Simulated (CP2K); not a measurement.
**GeHCl3 (SMILES [Cl][GeH]([Cl])[Cl]) at PBE0/TZV2P-MOLOPT-PBE0-GTH (core potential)**

What is the energy change on altering one bond length of GeHCl3 at PBE0/TZV2P-MOLOPT-PBE0-GTH (core potential)? 

The calculation is run with CP2K 2026.2.

3 further runs of the same task are left out: 2 that didn't finish, 1 set aside as unsound or not needed. Runs told in other sessions of the task aren't counted.

**1. The molecule**

The species is GeHCl3 (5 atoms), meant as a singlet with charge 0. As SMILES, `[Cl][GeH]([Cl])[Cl]`. The shape is that of a PBE0-D4/def2-TZVP optimisation.

Bond lengths: Cl1–Ge2 2.126 Å, Ge2–Cl3 2.126 Å, Ge2–Cl4 2.126 Å, Ge2–H5 1.525 Å. Angles: Cl1–Ge2–Cl3 108.5°, Cl1–Ge2–Cl4 108.5°, Cl3–Ge2–Cl4 108.5°, Cl1–Ge2–H5 110.4°, Cl3–Ge2–H5 110.5°, Cl4–Ge2–H5 110.5°.

**2. The energy at PBE0/TZV2P-MOLOPT-PBE0-GTH (core potential)**

The input, job.inp:

```
&global
  project job
  run_type ENERGY
  print_level MEDIUM
&end global

&force_eval
  method Quickstep
  &dft
    basis_set_file_name BASIS_MOLOPT_UZH
    basis_set_file_name BASIS_ADMM_UZH
    potential_file_name POTENTIAL_UZH
    charge 0
    multiplicity 1
    ! Quickstep
    &qs
      method GPW
      eps_default 1.0E-10
    &end qs
    &mgrid
      cutoff 400
      rel_cutoff 50
      ngrids 4
    &end mgrid
    ! cluster boundary conditions
    &poisson
      periodic NONE
      poisson_solver MULTIPOLE
    &end poisson
    ! SCF settings
    &scf
      scf_guess ATOMIC
      eps_scf 1.0E-06
      max_scf 50
      &ot ON
        minimizer DIIS
        preconditioner FULL_SINGLE_INVERSE
      &end ot
      &outer_scf
        eps_scf 1.0E-06
        max_scf 10
      &end outer_scf
    &end scf
    &xc
      &xc_functional
        &pbe
          scale_x 0.75
          scale_c 1.0
        &end pbe
      &end xc_functional
      ! exact exchange
      &hf
        fraction 0.25
        &screening
          eps_schwarz 1.0E-09
          screen_on_initial_p F
        &end screening
        &interaction_potential
          potential_type COULOMB
        &end interaction_potential
        &memory
          max_memory 1050
        &end memory
      &end hf
    &end xc
    &auxiliary_density_matrix_method
      admm_type ADMMS
      exch_correction_func PBEX
    &end auxiliary_density_matrix_method
    &print
      &moments
        periodic F
        reference COM
        max_moment 1
      &end moments
      &mo_cubes
        nlumo 5
        nhomo -1
        write_cube F
      &end mo_cubes
      &hirshfeld OFF
      &end hirshfeld
    &end print
  &end dft
  ! atoms, cell and kinds
  &subsys
    ! vacuum box
    &cell
      abc [angstrom] 9.3 10 10.4
      periodic NONE
    &end cell
    &coord
      Cl     3.502200     5.255650     6.913250
      Ge     4.782300     5.359050     5.218750
      Cl     5.797800     3.500850     5.027250
      Cl     3.584800     5.654050     3.486750
      H      5.782500     6.499150     5.375550
    &end coord
    &kind Cl
      basis_set ORB TZV2P-MOLOPT-PBE0-GTH-q7
      basis_set AUX_FIT admm-tzp-q7
      potential GTH-PBE0-q7
    &end kind
    &kind Ge
      basis_set ORB TZV2P-MOLOPT-PBE0-GTH-q4
      basis_set AUX_FIT admm-tzp-q4
      potential GTH-PBE0-q4
    &end kind
    &kind H
      basis_set ORB TZV2P-MOLOPT-PBE0-GTH-q1
      basis_set AUX_FIT admm-tzp-q1
      potential GTH-PBE0-q1
    &end kind
  &end subsys
&end force_eval
```

Started as:

```console
$ OMP_NUM_THREADS=1 cp2k.psmp -i job.inp -o job.out
```

Log:

```text
CP2K| version string:                                       CP2K version 2026.2
[...]
 GLOBAL| Method name                                                        CP2K
[...]
 GLOBAL| Run type                                                         ENERGY
[...]
 DFT| Spin restricted Kohn-Sham (RKS) calculation                            RKS
 DFT| Multiplicity                                                             1
[...]
 DFT| Charge                                                                   0
[...]
 FUNCTIONAL| PBE:
 QS| Method:                                                                 GPW
[...]
 QS| Density cutoff [a.u.]:                                                200.0
[...]
 QS| Relative density cutoff [a.u.]:                                        25.0
[...]
                             - Atoms:                                          5
[...]
                             - Spherical basis functions:                    130
[...]
 Number of electrons:                                                         26
[...]
     1 OT DIIS     0.80E-01    3.1     0.11303091       -48.1752297552 -4.82E+01
[...]
    23 OT DIIS     0.80E-01    2.3     0.00000090       -49.5896060503 -3.53E-10
  *** SCF run converged in    23 steps ***
[...]
  Overlap energy of the core charge distribution:               0.00000062724744
  Self energy of the core charge distribution:               -110.28965873833161
  Core Hamiltonian energy:                                     25.52729134845763
  Hartree energy:                                              45.44535387593665
  Exchange-correlation energy:                                 -7.92679578023120
  Hartree-Fock Exchange energy:                                -2.34579738333115
  Total energy:                                               -49.58960605025224
[...]
                     Mulliken Population Analysis
 #  Atom  Element  Kind  Atomic population                           Net charge
       1     Cl       1          7.329655                             -0.329655
       2     Ge       2          3.021897                              0.978103
       3     Cl       1          7.329944                             -0.329944
       4     Cl       1          7.329713                             -0.329713
       5     H        3          0.988792                              0.011208
 # Total charge                             26.000000                  0.000000
[...]
  Dipole moment [Debye]
    X=  0.1044887E+01 Y=  0.1172539E+01 Z=  0.1607148E+00  Total=      1.5787548
[...]
 HOMO - LUMO gap [eV] :    7.653490
 ENERGY| Total FORCE_EVAL ( QS ) energy [hartree]            -49.589606050252243
[...]
```

It took 56 s on 1 thread of Arm Neoverse V1, shared host; peak memory 0.91 GiB.

**3. The distorted shape**

The input, molecule.xyz:

```xyz
5

Cl    -2.396306     2.217050     1.930501
Ge    -1.116206     2.320450     0.236001
Cl     1.117900    -1.767600    -0.185300
Cl    -2.313706     2.615450    -1.495999
H     -0.116006     3.460550     0.392801
```

The input, molecule.inp:

```
&global
 project molecule
 run_type ENERGY
 print_level MEDIUM
&end
&force_eval
 method QS
 &dft
  basis_set_file_name BASIS_MOLOPT_UZH
  basis_set_file_name BASIS_ADMM_UZH
  potential_file_name POTENTIAL_UZH
  charge 0
  multiplicity 1
  &qs
   method GPW
   eps_default 1.0E-10
  &end
  &mgrid
   cutoff 400
   rel_cutoff 50
   ngrids 4
  &end
  &poisson
   periodic NONE
   poisson_solver MULTIPOLE
  &end
  &scf
   scf_guess ATOMIC
   eps_scf 1.0E-06
   max_scf 40
   &ot ON
    minimizer DIIS
    preconditioner FULL_ALL
   &end
   &outer_scf
    eps_scf 1.0E-06
    max_scf 10
   &end
  &end
  &xc
   &xc_functional
    &pbe
     scale_x 0.75
     scale_c 1.0
    &end
   &end
   &hf
    fraction 0.25
    &screening
     eps_schwarz 1.0E-09
     screen_on_initial_p F
    &end
    &interaction_potential
     potential_type COULOMB
    &end
    &memory
     max_memory 1050
    &end
   &end
  &end
  &auxiliary_density_matrix_method
   admm_type ADMMS
   exch_correction_func PBEX
  &end
  &print
   &moments
    periodic F
    reference COM
    max_moment 1
   &end
   &mo_cubes
    nlumo 3
    nhomo -1
    write_cube F
   &end
   &hirshfeld OFF
   &end
  &end
 &end
 &subsys
  &cell
   abc [angstrom] 10.5 12.2 10.4
   periodic NONE
  &end
  &topology
   coord_file_name molecule.xyz
   coord_file_format XYZ
   &center_coordinates
   &end
  &end
  &kind Cl
   basis_set ORB TZV2P-MOLOPT-PBE0-GTH-q7
   basis_set AUX_FIT admm-tzp-q7
   potential GTH-PBE0-q7
  &end
  &kind Ge
   basis_set ORB TZV2P-MOLOPT-PBE0-GTH-q4
   basis_set AUX_FIT admm-tzp-q4
   potential GTH-PBE0-q4
  &end
  &kind H
   basis_set ORB TZV2P-MOLOPT-PBE0-GTH-q1
   basis_set AUX_FIT admm-tzp-q1
   potential GTH-PBE0-q1
  &end
 &end
&end
```

Started as:

```console
$ OMP_NUM_THREADS=1 cp2k.psmp -i molecule.inp -o molecule.out
```

Log (excerpt; [...] marks lines left out):

```text
CP2K| version string:                                       CP2K version 2026.2
[...]
 GLOBAL| Method name                                                        CP2K
[...]
 GLOBAL| Run type                                                         ENERGY
[...]
 DFT| Spin restricted Kohn-Sham (RKS) calculation                            RKS
 DFT| Multiplicity                                                             1
[...]
 DFT| Charge                                                                   0
[...]
 FUNCTIONAL| PBE:
 QS| Method:                                                                 GPW
[...]
 QS| Density cutoff [a.u.]:                                                200.0
[...]
 QS| Relative density cutoff [a.u.]:                                        25.0
[...]
                             - Atoms:                                          5
[...]
                             - Spherical basis functions:                    130
[...]
 Number of electrons:                                                         26
[...]
     1 OT DIIS     0.15E+00    4.1     0.09714150       -48.3181852804 -4.83E+01
[...]
    39 OT DIIS     0.15E+00    3.3     0.00000089       -49.4191074959 -9.51E-10
  *** SCF run converged in    39 steps ***
[...]
  Overlap energy of the core charge distribution:               0.00000060979320
  Self energy of the core charge distribution:               -110.28965873833161
  Core Hamiltonian energy:                                     25.32948280270002
  Hartree energy:                                              45.64118345633011
  Exchange-correlation energy:                                 -7.81008656342166
  Hartree-Fock Exchange energy:                                -2.29002906296368
  Total energy:                                               -49.41910749589361
[...]
                     Mulliken Population Analysis
 #  Atom  Element  Kind  Atomic population                           Net charge
       1     Cl       1          7.237947                             -0.237947
       2     Ge       2          3.192814                              0.807186
       3     Cl       1          7.378975                             -0.378975
[...]
  Dipole moment [Debye]
    X= -0.2940288E+01 Y=  0.7461280E+01 Z=  0.7984030E+00  Total=      8.0593693
[...]
 HOMO - LUMO gap [eV] :    1.156595
 ENERGY| Total FORCE_EVAL ( QS ) energy [hartree]            -49.419107495893606
[...]
```

Wall time 2.2 min (1 thread of Arm Neoverse V1, shared host); peak memory 1.1 GiB.

**4. Outcome**

Level: PBE0/TZV2P-MOLOPT-PBE0-GTH (core potential).

| quantity | value |
| --- | --- |
| first shape: total energy | -49.58961 Eh |
| first shape: dipole moment | 1.58 D |
| first shape: HOMO energy | -9.34 eV |
| first shape: LUMO energy | -1.69 eV |
| first shape: HOMO–LUMO gap | 7.65 eV |
| distorted shape: total energy | -49.41911 Eh |
| distorted shape: dipole moment | 8.06 D |
| distorted shape: HOMO energy | -7.30 eV |
| distorted shape: LUMO energy | -6.14 eV |
| distorted shape: HOMO–LUMO gap | 1.16 eV |
| energy change with the Ge2–Cl3 bond stretched from 2.126 to 4.678 Å | 4.640 eV |

One bond (distorted shape) is far stretched, which a spin-restricted single reference describes badly; a broken-symmetry solution may lie lower. With the Ge2–Cl3 bond stretched from 2.126 to 4.678 Å the energy rises by 4.64 eV (107 kcal/mol). A restricted reference can't describe the breaking bond well at this length.
